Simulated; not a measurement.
# ScGaTe3: one candidate of a structure search, part 2 of 3

The task: take a trial cell of ScGaTe3 to zero force and stress.

DFT PBE, scalar-relativistic, plane waves, PAW. The steps go on from the part before.

## (3) Rough relaxation on the coarse mesh

Contents of input.yaml:

```yaml
crystal:
  lattice:
    - [2.44413508, -4.03638978, 0.0]
    - [2.44413508, 4.03638978, 0.0]
    - [0.0, 0.0, 7.15845015]
  atoms:
    - { symbol: Sc, position: [0.5, 0.5, 0.0] }
    - { symbol: Ga, position: [0.0, 0.0, 0.0] }
    - { symbol: Te, position: [0.20901375, 0.79098625, 0.5] }
    - { symbol: Te, position: [0.79098625, 0.20901375, 0.5] }
    - { symbol: Te, position: [0.5, 0.5, 0.5] }
basis:
  ecutwfc: 420
kpoints:
  mp_grid: { grid: [4, 4, 4] }
hamiltonian:
  xc: pbe
scf:
  occupations: { method: gaussian, width: 0.1 }
  lower_state_search: "off"
output:
  forces: true
  stress: true
  eigenvalues: true
relax:
  adjacent_minimum: "off"
  f_tol: 0.04
  max_steps: 70
  cell: { stress_tol: 0.4 }
```

On the command line:

```console
$ dft run input.yaml --threads 1 --pin off --max-ram 2560MiB --backend cpu --events-out ev --progress --plain --runs-dir out
```

The program printed:

```text
Warning: RAYON_NUM_THREADS=1 ignored (pool sized by the plan → 1); use --threads N
Engine: dft, x86_64-unknown-linux-gnu
Pseudopotentials: kind: paw
Pseudopotential: Sc, paw, valence charge 11, recommended cutoff 420 eV (normal), Sc.paw
Pseudopotential: Ga, paw, valence charge 13, recommended cutoff 420 eV (normal), Ga.paw
Pseudopotential: Te, paw, valence charge 16, recommended cutoff 420 eV (normal), Te.paw
Functional definition: PBE
  parameter kappa = 0.804
  parameter beta = 0.06672455060314922
  exchange = pbe_x(kappa = kappa, mu = beta*pi^2/3)
  correlation = pbe_c(beta = beta)
Crystal: 5 atoms, lattice volume = 141.243 Å³
Basis set: ecut = 420 eV, 2763 PW (Γ), exchange–correlation on 64×64×96 points (8 copies of the dense FFT grid, shifted against one another)
Bands: 44, of which v1, the nominal top of the filled ones, is band 36 counted from 1 (35 counted from 0)
Symmetry: 8 space group operations
Space group: Cmmm (ITA 65), of the structure as read, at distance tolerance 5.2e-5 Å
k-points: 21 of 64
Non-local potential: Sc, projectors of the file, l = 0: 3, l = 1: 2, l = 2: 3, l = 3: 1
Non-local potential: Ga, projectors of the file, l = 0: 2, l = 1: 2, l = 2: 3, l = 3: 1
Non-local potential: Te, projectors of the file, l = 0: 2, l = 1: 2, l = 2: 2, l = 3: 2
PAW form: soft (Blöchl's): semilocal exchange-correlation on the pseudo side does not see the compensation charge
PAW one-centre angular grid: Sc, 590 points (default); XC on 64 Gauss nodes
PAW one-centre angular grid: Ga, 590 points (default); XC on 64 Gauss nodes
PAW one-centre angular grid: Te, 590 points (default); XC on 64 Gauss nodes
Initial density: superposition of atomic densities (neutral atoms: chi_scale 0, normalization atom), corrected by the library's trained network
Initial wavefunctions: pseudopotential atomic-orbital guess
Functional: x = pbe(κ = 0.804, μ = 0.2195149727645171), c = pbe(β = 0.06672455060314922)
SCF iter   1: F=—  HF=-26848.474298 eV  |F-HF|=—  |Δ(HF+E_count)|=         —  Δρ=1.43e-2  dr2=1.06e0  ethr=1.77e-3  ⟨swp⟩=8.1  Hψ=4499  notcnv=0
preconditioner: auto → LDOS  [metal: Δε(μ)=0.111 eV  Ē_g=10.218 eV  σ=0.100 eV  W_gap=0.48  n_scr=34 (ndim 8)  ℏωp=18.2 eV  f_vac=0.011  D(μ)=5.27/eV (n_scr^D=36)  β→1.0]
SCF iter   2: F=—  HF=-26848.358037 eV  |F-HF|=—  |Δ(HF+E_count)|=   1.16e-1  Δρ=4.51e-3  dr2=3.99e-2  ethr=1.47e-3  ⟨swp⟩=2.0  Hψ=1225  notcnv=0  defer=28
preconditioner: auto → Kerker (q_TF=auto, 2.438 Å⁻¹)  [metal: Δε(μ)=0.016 eV  Ē_g=10.135 eV  σ=0.100 eV  W_gap=0.09  n_scr=34 (ndim 8)  ℏωp=18.2 eV  f_vac=0.007  D(μ)=5.97/eV (n_scr^D=46)  β→0.5]
SCF iter   3: F=—  HF=-26848.354197 eV  |F-HF|=—  |Δ(HF+E_count)|=   3.84e-3  Δρ=2.29e-3  dr2=9.40e-3  ethr=5.54e-5  ⟨swp⟩=2.0  Hψ=1357  notcnv=0  defer=28
SCF iter   4: F=—  HF=-26848.353775 eV  |F-HF|=—  |Δ(HF+E_count)|=   4.22e-4  Δρ=1.13e-3  dr2=2.60e-3  ethr=1.30e-5  ⟨swp⟩=2.0  Hψ=1273  notcnv=0  defer=28
SCF iter   5: F=—  HF=-26848.353351 eV  |F-HF|=—  |Δ(HF+E_count)|=   4.24e-4  Δρ=3.91e-4  dr2=4.50e-4  ethr=3.61e-6  ⟨swp⟩=2.0  Hψ=1219  notcnv=0  defer=28
SCF iter   6: F=—  HF=-26848.353411 eV  |F-HF|=—  |Δ(HF+E_count)|=   6.00e-5  Δρ=1.61e-4  dr2=1.13e-4  ethr=6.24e-7  ⟨swp⟩=2.0  Hψ=1052  notcnv=0  defer=28
SCF iter   7: F=—  HF=-26848.353425 eV  |F-HF|=—  |Δ(HF+E_count)|=   1.42e-5  Δρ=7.13e-5  dr2=2.35e-5  ethr=1.57e-7  ⟨swp⟩=2.0  Hψ=1100  notcnv=0  defer=28
SCF iter   8: F=—  HF=-26848.353398 eV  |F-HF|=—  |Δ(HF+E_count)|=   2.67e-5  Δρ=1.76e-5  dr2=8.13e-7  ethr=3.26e-8  ⟨swp⟩=1.7  Hψ=944  notcnv=0  defer=28
SCF iter   9: F=-26848.353398 eV  HF=-26848.353398 eV  |F-HF|=1.16e-9  |Δ(HF+E_count)|=   2.46e-7  Δρ=5.63e-6  dr2=7.94e-8  ethr=1.39e-10  ⟨swp⟩=10.5  Hψ=4509  notcnv=0
SCF 1 converged in 9 iterations: F = -26848.353398 eV  dr2 = 7.94e-8
relax step   1: F+E_penalty+E_count = -26848.35339831 eV  Δ(F+E_penalty+E_count) = +0.000e0 eV  max|allowed force component| = 1.010e1 eV/Å  Δτ_max = 0.0000 Å  P = +34.029 GPa  Ω = 141.243 Å³  (9 SCF iters, dr2 threshold 1.00e-7 eV, accepted)
Crystal: 5 atoms, lattice volume = 152.111 Å³
Basis set: ecut = 420 eV, 3003 PW (Γ), exchange–correlation on 64×64×96 points (8 copies of the dense FFT grid, shifted against one another)
Initial density: handed on by an earlier stage of this run
Initial wavefunctions: those handed on with the density
iter 1 solved again at ethr=1.21e-3 eV; its pass at ethr=3.10e-3 eV (dr2=8.68e-1 eV) is discarded
SCF iter   1: F=—  HF=-26853.721663 eV  |F-HF|=—  |Δ(HF+E_count)|=         —  Δρ=1.27e-2  dr2=8.77e-1  ethr=1.21e-3  ⟨swp⟩=1.0  Hψ=5435  notcnv=0
preconditioner: auto → LDOS  [metal: Δε(μ)=0.021 eV  Ē_g=9.668 eV  σ=0.100 eV  W_gap=0.12  n_scr=34 (ndim 8)  ℏωp=17.6 eV  f_vac=0.017  D(μ)=4.79/eV (n_scr^D=34)  β→1.0]
SCF iter   2: F=—  HF=-26853.626880 eV  |F-HF|=—  |Δ(HF+E_count)|=   9.48e-2  Δρ=5.34e-3  dr2=9.55e-2  ethr=1.21e-3  ⟨swp⟩=3.0  Hψ=1254  notcnv=0
SCF iter   3: F=—  HF=-26853.618166 eV  |F-HF|=—  |Δ(HF+E_count)|=   8.71e-3  Δρ=3.78e-3  dr2=6.57e-2  ethr=1.33e-4  ⟨swp⟩=2.4  Hψ=1871  notcnv=0  defer=22
SCF iter   4: F=—  HF=-26853.611309 eV  |F-HF|=—  |Δ(HF+E_count)|=   6.86e-3  Δρ=1.36e-3  dr2=8.59e-3  ethr=9.13e-5  ⟨swp⟩=1.3  Hψ=899  notcnv=0  defer=22
SCF iter   5: F=—  HF=-26853.610532 eV  |F-HF|=—  |Δ(HF+E_count)|=   7.77e-4  Δρ=3.32e-4  dr2=2.27e-4  ethr=1.19e-5  ⟨swp⟩=2.0  Hψ=1042  notcnv=0  defer=22
SCF iter   6: F=—  HF=-26853.610524 eV  |F-HF|=—  |Δ(HF+E_count)|=   7.55e-6  Δρ=2.44e-4  dr2=7.82e-5  ethr=3.16e-7  ⟨swp⟩=2.1  Hψ=1546  notcnv=0  defer=22
SCF iter   7: F=—  HF=-26853.610496 eV  |F-HF|=—  |Δ(HF+E_count)|=   2.84e-5  Δρ=8.82e-5  dr2=2.59e-5  ethr=1.09e-7  ⟨swp⟩=2.0  Hψ=1237  notcnv=0  defer=22
SCF iter   8: F=—  HF=-26853.610496 eV  |F-HF|=—  |Δ(HF+E_count)|=   2.57e-7  Δρ=4.52e-5  dr2=5.79e-6  ethr=3.59e-8  ⟨swp⟩=1.7  Hψ=917  notcnv=0  defer=22
SCF iter   9: F=—  HF=-26853.610496 eV  |F-HF|=—  |Δ(HF+E_count)|=   3.26e-7  Δρ=1.98e-5  dr2=1.23e-6  ethr=8.04e-9  ⟨swp⟩=2.0  Hψ=1238  notcnv=0  defer=22
SCF iter  10: F=-26853.610496 eV  HF=-26853.610496 eV  |F-HF|=1.07e-7  |Δ(HF+E_count)|=   1.72e-7  Δρ=7.55e-6  dr2=1.84e-7  ethr=6.94e-10  ⟨swp⟩=10.0  Hψ=3839  notcnv=0
SCF 2 converged in 10 iterations: F = -26853.610496 eV  dr2 = 1.84e-7
relax step   2: F+E_penalty+E_count = -26853.61049559 eV  Δ(F+E_penalty+E_count) = -5.257e0 eV  max|allowed force component| = 2.923e0 eV/Å  Δτ_max = 0.1951 Å  P = +15.593 GPa  Ω = 152.111 Å³  energy of the carried Pulay correction = -2.344e-3 eV  (10 SCF iters, dr2 threshold 5.00e-7 eV, accepted)
Crystal: 5 atoms, lattice volume = 160.229 Å³
Basis set: ecut = 420 eV, 3157 PW (Γ), exchange–correlation on 64×64×96 points (8 copies of the dense FFT grid, shifted against one another)
iter 1 solved again at ethr=5.56e-4 eV; its pass at ethr=3.10e-3 eV (dr2=4.01e-1 eV) is discarded
SCF iter   1: F=—  HF=-26855.681789 eV  |F-HF|=—  |Δ(HF+E_count)|=         —  Δρ=7.22e-3  dr2=4.00e-1  ethr=5.56e-4  ⟨swp⟩=1.5  Hψ=5699  notcnv=0
preconditioner: auto → LDOS  [metal: Δε(μ)=0.034 eV  Ē_g=9.332 eV  σ=0.100 eV  W_gap=0.19  n_scr=36 (ndim 8)  ℏωp=17.1 eV  f_vac=0.026  D(μ)=5.21/eV (n_scr^D=36)  β→1.0]
SCF iter   2: F=—  HF=-26855.640169 eV  |F-HF|=—  |Δ(HF+E_count)|=   4.16e-2  Δρ=2.75e-3  dr2=2.20e-2  ethr=5.56e-4  ⟨swp⟩=2.0  Hψ=1081  notcnv=0  defer=2
SCF iter   3: F=—  HF=-26855.640607 eV  |F-HF|=—  |Δ(HF+E_count)|=   4.38e-4  Δρ=1.86e-3  dr2=6.27e-3  ethr=3.06e-5  ⟨swp⟩=2.0  Hψ=1729  notcnv=0  defer=3
SCF iter   4: F=—  HF=-26855.638465 eV  |F-HF|=—  |Δ(HF+E_count)|=   2.14e-3  Δρ=6.95e-4  dr2=1.12e-3  ethr=8.70e-6  ⟨swp⟩=2.9  Hψ=1654  notcnv=0  defer=5
SCF iter   5: F=—  HF=-26855.638146 eV  |F-HF|=—  |Δ(HF+E_count)|=   3.19e-4  Δρ=1.93e-4  dr2=1.39e-4  ethr=1.55e-6  ⟨swp⟩=2.2  Hψ=1535  notcnv=0  defer=5
SCF iter   6: F=—  HF=-26855.637998 eV  |F-HF|=—  |Δ(HF+E_count)|=   1.47e-4  Δρ=7.63e-5  dr2=1.29e-5  ethr=1.92e-7  ⟨swp⟩=2.0  Hψ=1422  notcnv=0  defer=5
SCF iter   7: F=—  HF=-26855.637998 eV  |F-HF|=—  |Δ(HF+E_count)|=   8.28e-7  Δρ=3.06e-5  dr2=2.09e-6  ethr=1.79e-8  ⟨swp⟩=2.0  Hψ=1549  notcnv=0  defer=5
SCF iter   8: F=-26855.637998 eV  HF=-26855.637998 eV  |F-HF|=2.04e-7  |Δ(HF+E_count)|=   4.61e-7  Δρ=9.78e-6  dr2=2.97e-7  ethr=6.94e-10  ⟨swp⟩=10.5  Hψ=4707  notcnv=0
SCF 3 converged in 8 iterations: F = -26855.637998 eV  dr2 = 2.97e-7
relax step   3: F+E_penalty+E_count = -26855.63799779 eV  Δ(F+E_penalty+E_count) = -2.028e0 eV  max|allowed force component| = 1.188e0 eV/Å  Δτ_max = 0.0257 Å  P = +6.946 GPa  Ω = 160.229 Å³  energy of the carried Pulay correction = -3.986e-3 eV  (8 SCF iters, dr2 threshold 5.00e-7 eV, accepted)
[... from here on, the SCF cycles and remarks between the steps are left out ...]
relax step   4: F+E_penalty+E_count = -26856.65213476 eV  Δ(F+E_penalty+E_count) = -1.014e0 eV  max|allowed force component| = 2.279e-1 eV/Å  Δτ_max = 0.0228 Å  P = +2.952 GPa  Ω = 161.501 Å³  energy of the carried Pulay correction = -4.235e-3 eV  (8 SCF iters, dr2 threshold 5.00e-7 eV, accepted)
relax step   5: F+E_penalty+E_count = -26857.27646648 eV  Δ(F+E_penalty+E_count) = -6.243e-1 eV  max|allowed force component| = 1.295e-1 eV/Å  Δτ_max = 0.0012 Å  P = +1.409 GPa  Ω = 159.550 Å³  energy of the carried Pulay correction = -3.852e-3 eV  (8 SCF iters, dr2 threshold 5.00e-7 eV, accepted)
relax step   6: F+E_penalty+E_count = -26857.74091605 eV  Δ(F+E_penalty+E_count) = -4.644e-1 eV  max|allowed force component| = 3.756e-1 eV/Å  Δτ_max = 0.0164 Å  P = +0.936 GPa  Ω = 156.161 Å³  energy of the carried Pulay correction = -3.174e-3 eV  (8 SCF iters, dr2 threshold 5.00e-7 eV, accepted)
relax step   7: F+E_penalty+E_count = -26858.05900533 eV  Δ(F+E_penalty+E_count) = -3.181e-1 eV  max|allowed force component| = 4.398e-1 eV/Å  Δτ_max = 0.1015 Å  P = -1.357 GPa  Ω = 162.187 Å³  energy of the carried Pulay correction = -4.368e-3 eV  (7 SCF iters, dr2 threshold 5.00e-7 eV, accepted)
relax step   8: F+E_penalty+E_count = -26858.12679908 eV  Δ(F+E_penalty+E_count) = -6.779e-2 eV  max|allowed force component| = 3.934e-1 eV/Å  Δτ_max = 0.1604 Å  P = +0.320 GPa  Ω = 159.691 Å³  energy of the carried Pulay correction = -3.880e-3 eV  (7 SCF iters, dr2 threshold 5.00e-7 eV, accepted)
relax step   9: F+E_penalty+E_count = -26858.15932192 eV  Δ(F+E_penalty+E_count) = -3.252e-2 eV  max|allowed force component| = 1.540e-1 eV/Å  Δτ_max = 0.0926 Å  P = +0.447 GPa  Ω = 157.100 Å³  energy of the carried Pulay correction = -3.363e-3 eV  (7 SCF iters, dr2 threshold 5.00e-7 eV, accepted)
relax step  10: F+E_penalty+E_count = -26858.16771986 eV  Δ(F+E_penalty+E_count) = -8.398e-3 eV  max|allowed force component| = 1.355e-3 eV/Å  Δτ_max = 0.0233 Å  P = +0.083 GPa  Ω = 158.880 Å³  energy of the carried Pulay correction = -3.719e-3 eV  (6 SCF iters, dr2 threshold 5.00e-7 eV, accepted)
relax step  11: F+E_penalty+E_count = -26858.34239116 eV  Δ(F+E_penalty+E_count) = -1.747e-1 eV  max|allowed force component| = 5.842e-3 eV/Å  Δτ_max = 0.0000 Å  P = +1.916 GPa  Ω = 158.880 Å³  stress off target by 3.27e0 GPa  SCF on the basis re-selected at this cell (its energy is not comparable with the rows above)  (8 SCF iters)
relax step  12: F+E_penalty+E_count = -26858.43749349 eV  Δ(F+E_penalty+E_count) = -9.510e-2 eV  max|allowed force component| = 1.844e-1 eV/Å  Δτ_max = 0.0394 Å  P = +0.399 GPa  Ω = 166.843 Å³  energy of the carried Pulay correction = -1.332e-3 eV  (7 SCF iters, dr2 threshold 5.00e-7 eV, accepted)
relax step  13: F+E_penalty+E_count = -26858.45955402 eV  Δ(F+E_penalty+E_count) = -2.206e-2 eV  max|allowed force component| = 5.192e-2 eV/Å  Δτ_max = 0.0854 Å  P = -0.013 GPa  Ω = 173.795 Å³  energy of the carried Pulay correction = -2.498e-3 eV  (7 SCF iters, dr2 threshold 5.00e-7 eV, accepted)
relax step  14: F+E_penalty+E_count = -26858.46464881 eV  Δ(F+E_penalty+E_count) = -5.095e-3 eV  max|allowed force component| = 2.236e-3 eV/Å  Δτ_max = 0.0141 Å  P = -0.017 GPa  Ω = 172.949 Å³  energy of the carried Pulay correction = -2.350e-3 eV  (5 SCF iters, dr2 threshold 5.00e-7 eV, accepted)
Basis set: ecut = 420 eV, 3389 PW (Γ), exchange–correlation on 90×90×80 points (8 copies of the dense FFT grid, shifted against one another)
iter 1 solved again at ethr=2.29e-7 eV; its pass at ethr=3.10e-3 eV (dr2=1.65e-4 eV) is discarded
SCF iter   1: F=—  HF=-26858.453928 eV  |F-HF|=—  |Δ(HF+E_count)|=         —  Δρ=5.29e-4  dr2=3.67e-5  ethr=2.29e-7  ⟨swp⟩=3.8  Hψ=5960  notcnv=0
preconditioner: auto → LDOS  [metal: Δε(μ)=0.005 eV  Ē_g=9.226 eV  σ=0.100 eV  W_gap=0.03  n_scr=28 (ndim 8)  ℏωp=16.5 eV  f_vac=0.074  D(μ)=2.73/eV (n_scr^D=20)  β→1.0]
SCF iter   2: F=—  HF=-26858.466524 eV  |F-HF|=—  |Δ(HF+E_count)|=   1.26e-2  Δρ=6.43e-5  dr2=1.97e-5  ethr=5.10e-8  ⟨swp⟩=2.9  Hψ=1359  notcnv=0
SCF iter   3: F=—  HF=-26858.466486 eV  |F-HF|=—  |Δ(HF+E_count)|=   3.89e-5  Δρ=3.66e-5  dr2=2.93e-6  ethr=2.74e-8  ⟨swp⟩=2.1  Hψ=1141  notcnv=0
SCF iter   4: F=—  HF=-26858.466533 eV  |F-HF|=—  |Δ(HF+E_count)|=   4.73e-5  Δρ=1.99e-5  dr2=7.87e-7  ethr=4.06e-9  ⟨swp⟩=2.0  Hψ=1405  notcnv=0
SCF iter   5: F=—  HF=-26858.466534 eV  |F-HF|=—  |Δ(HF+E_count)|=   6.30e-7  Δρ=5.24e-6  dr2=3.02e-8  ethr=1.09e-9  ⟨swp⟩=2.0  Hψ=1550  notcnv=0
SCF iter   6: F=—  HF=-26858.466534 eV  |F-HF|=—  |Δ(HF+E_count)|=   3.34e-7  Δρ=1.85e-6  dr2=7.08e-9  ethr=4.19e-11  ⟨swp⟩=2.0  Hψ=1287  notcnv=0
SCF iter   7: F=-26858.466534 eV  HF=-26858.466534 eV  |F-HF|=8.19e-10  |Δ(HF+E_count)|=   9.33e-9  Δρ=4.65e-7  dr2=7.62e-10  ethr=4.44e-12  ⟨swp⟩=5.7  Hψ=3291  notcnv=0
SCF 15 converged in 7 iterations: F = -26858.466534 eV  dr2 = 7.62e-10
relax step  15: F+E_penalty+E_count = -26858.46653387 eV  Δ(F+E_penalty+E_count) = -1.885e-3 eV  max|allowed force component| = 2.496e-3 eV/Å  Δτ_max = 0.0000 Å  P = -0.024 GPa  Ω = 172.949 Å³  stress off target by 1.08e-1 GPa  SCF on the basis re-selected at this cell (its energy is not comparable with the rows above)  (7 SCF iters)
basis re-selected at this cell: Δ(F+E_penalty+E_count) = -1.885e-3 eV, ΔP = -0.007 GPa vs the last step (what re-selecting the basis moved, of the pressure what is left beyond the Pulay correction that the steps carried, after the strain that the cell walked since its last selection, with what the two solves' SCF thresholds leave and, on support functions, any second-order correction that the steps lacked; it is no measure of the basis error at this ecutwfc). The dense FFT grid was sized anew with the basis: this SCF ran on 45×45×40 points, the steps before it on 40×40×40, so part of this shift can come from that change (see relax.cell in the input reference). This SCF's stress stands 1.08e-1 GPa from its target on what of the cell is left free (relax.cell.stress_tol is 4.00e-1 GPa) and its largest allowed force component is 2.50e-3 eV/Å (relax.f_tol is 4.00e-2 eV/Å): within both
SCF converged after 7 iterations
Free energy (F): -26858.466534 eV
Harris-Foulkes:  -26858.466534 eV  (|F-HF|=8.19e-10)
Internal energy: -26858.452822 eV  (E = F + TS)
E sigma→0 (E₀):  -26858.459678 eV
Entropy (-TS):   -0.013712 eV (-2.742 meV/atom)
Fermi energy:    7.134419 eV
--- Per-component energies (eV) ---
  E_band       = -1141.801811
  E_kinetic    = 913.341323
  E_local      = -7609.867743  (includes V_loc(G=0)·N_el)
  E_nonlocal   = -426.694180
  E_hartree    = 4068.064031
  E_xc         = -544.492411
  E_vxc        = -496.562821  (∫ρ·V_xc dr)
  E_paw        = -16925.977489  (= ΣΔE_a)
  E_vpaw       = -1658.147211  (= ΣTr[D̂ρ^β])
  E_aug_tail   = -0.000652  (compensation charges beyond the density's cutoff)
  E_ewald      = -6332.825701
  E_smearing   = -0.013712  (= −TS)
  E_closure    = 0.000000  (closes the sum)
  Σ components = -26858.466534   (vs F -26858.466534, Δ=0.00e0)
--- Forces (eV/Å), atoms counted from 1 ---
  atom   1  Sc     0.00000000    -0.00000000     0.00000000
  atom   2  Ga     0.00000000     0.00000000     0.00000000
  atom   3  Te     0.00000000    -0.00249580     0.00000000
  atom   4  Te    -0.00000000     0.00249580    -0.00000000
  atom   5  Te    -0.00000000    -0.00000000     0.00000000
  max |Σ_I F_I| component: 6.94e-18 eV/Å
--- Stress (GPa, compression-positive) ---
        0.065051      -0.000000      -0.000000
       -0.000000      -0.107775      -0.000000
       -0.000000      -0.000000      -0.028578
  P = ⅓ Tr σ = -0.0238 GPa (-0.238 kbar)
--- Band table (eV; the first three rows and the last of 21) ---
  k-point 0: bands = ["-43.6572", "-30.2738", "-30.2157", "-30.2064", "-30.0686", "-30.0442", "-29.9185", "-29.8937", "-29.8851", "-29.8656", "-29.8022", "-29.7797", "-29.7595", "-29.7591", "-29.7429", "-29.7273", "-22.5459", "-22.1863", "-22.1146", "-7.6414", "-7.6409", "-7.5307", "-7.5193", "-7.5018", "-5.8833", "-3.3352", "-2.6641", "1.7110", "2.0527", "2.4622", "3.2318", "4.1916", "5.7040", "5.7370", "6.3708", "7.6049", "7.6053", "7.7404", "7.8957", "8.6028", "8.6612", "9.0045", "9.6035", "9.8172"]
  k-point 1: bands = ["-43.6569", "-30.2748", "-30.2157", "-30.2064", "-30.0714", "-30.0443", "-29.9185", "-29.8937", "-29.8851", "-29.8656", "-29.8022", "-29.7797", "-29.7595", "-29.7591", "-29.7429", "-29.7273", "-22.5454", "-22.1807", "-22.1142", "-7.6422", "-7.6404", "-7.5306", "-7.5195", "-7.5013", "-5.8136", "-3.2464", "-2.6477", "1.3151", "2.0436", "2.4926", "3.2287", "4.1688", "4.8983", "5.7477", "6.0619", "7.4489", "7.5219", "7.7819", "7.8216", "8.8074", "9.1233", "9.2799", "9.7422", "9.9481"]
  k-point 2: bands = ["-43.6566", "-30.2759", "-30.2157", "-30.2065", "-30.0742", "-30.0444", "-29.9185", "-29.8937", "-29.8851", "-29.8656", "-29.8023", "-29.7797", "-29.7595", "-29.7591", "-29.7428", "-29.7273", "-22.5450", "-22.1751", "-22.1137", "-7.6430", "-7.6399", "-7.5306", "-7.5198", "-7.5008", "-5.7417", "-3.1462", "-2.6311", "0.9501", "2.0358", "2.5239", "3.1162", "4.1449", "4.8944", "5.0707", "5.7443", "7.3636", "7.6665", "7.9439", "8.2699", "8.4924", "8.8600", "9.1650", "10.1845", "10.2684"]
  k-point 20: bands = ["-43.6566", "-30.2760", "-30.2163", "-30.2065", "-30.0741", "-30.0444", "-29.9217", "-29.8927", "-29.8854", "-29.8613", "-29.8022", "-29.7797", "-29.7600", "-29.7587", "-29.7447", "-29.7262", "-22.5451", "-22.1751", "-22.1138", "-7.6444", "-7.6398", "-7.5304", "-7.5198", "-7.5009", "-4.9162", "-4.6707", "-2.4561", "1.3913", "1.9519", "2.9138", "3.5931", "3.7007", "4.9870", "5.4747", "6.5106", "7.0217", "7.6118", "7.9200", "8.1079", "9.0772", "9.2100", "9.5201", "9.5579", "9.5820"]
--- Relaxed structure (13 steps of the walk, 13 accepted, 2 SCFs on fresh bases) ---
  F+E_penalty+E_count = -26858.46653387 eV   max|allowed force component| = 2.496e-3 eV/Å   (the final SCF, on the basis selected at the relaxed cell)
  cell:  # Å, volume = 172.9488 Å³
    - [3.022234565670264, -5.284608837215133, 0.0]
    - [3.022234565670264, 5.284608837215133, 0.0]
    - [0.0, 0.0, 5.414353042710653]
  atoms:
    - { symbol: Sc, position: [0.5, 0.5, 0.0] }
    - { symbol: Ga, position: [2.578626302998128e-19, -2.578626302998136e-19, 0.0] }
    - { symbol: Te, position: [0.21858732354072846, 0.7814126764592715, 0.5000000000000001] }
    - { symbol: Te, position: [0.7814126764592715, 0.21858732354072846, 0.5000000000000001] }
    - { symbol: Te, position: [0.5, 0.5, 0.5000000000000001] }
```

Wall time 4.7 min (1 thread of Intel Xeon at 2.50GHz (Skylake/Cascade Lake), shared host); peak memory 0.55 GiB.

Step by step:

| step | energy from step 1 (eV/cell) | largest force component (eV/Å) | pressure (GPa) | volume (Å³) |
| --- | --- | --- | --- | --- |
| 1 | 0.0000 | 10.0991 | 34.03 | 141.24 |
| 2 | -5.2571 | 2.9227 | 15.59 | 152.11 |
| 3 | -7.2846 | 1.1883 | 6.95 | 160.23 |
| 4 | -8.2987 | 0.2279 | 2.95 | 161.50 |
| 5 | -8.9231 | 0.1295 | 1.41 | 159.55 |
| 6 | -9.3875 | 0.3756 | 0.94 | 156.16 |
| 7 | -9.7056 | 0.4398 | -1.36 | 162.19 |
| 8 | -9.7734 | 0.3934 | 0.32 | 159.69 |
| 9 | -9.8059 | 0.1540 | 0.45 | 157.10 |
| 10 | -9.8143 | 0.0014 | 0.08 | 158.88 |
| 11 | -9.9890 | 0.0058 | 1.92 | 158.88 |
| 12 | -10.0841 | 0.1844 | 0.40 | 166.84 |
| 13 | -10.1062 | 0.0519 | -0.01 | 173.79 |
| 14 | -10.1113 | 0.0022 | -0.02 | 172.95 |
| 15 | -10.1131 | 0.0025 | -0.02 | 172.95 |

Step 1 is the start. Steps 11, 15 each repeat the geometry before them on a plane-wave basis chosen anew, so the energy can jump there without any move.

Lengths and angles in the start's conventional setting:

|  | before | after | change |
| --- | --- | --- | --- |
| a (Å) | 4.888 | 6.044 | +23.7 % |
| b (Å) | 8.073 | 10.569 | +30.9 % |
| c (Å) | 7.158 | 5.414 | -24.4 % |
| volume (Å³/atom) | 28.25 | 34.59 | +22.4 % |
| shortest distance (Å) | 2.349 | 2.707 | +15.2 % |
| space group (0.01 Å) | Cmmm | Cmmm | same |

Forces and stress were held to the start's 8 operations: a distortion of lower symmetry was not tested.

(Part 2 of 3 ends here.)
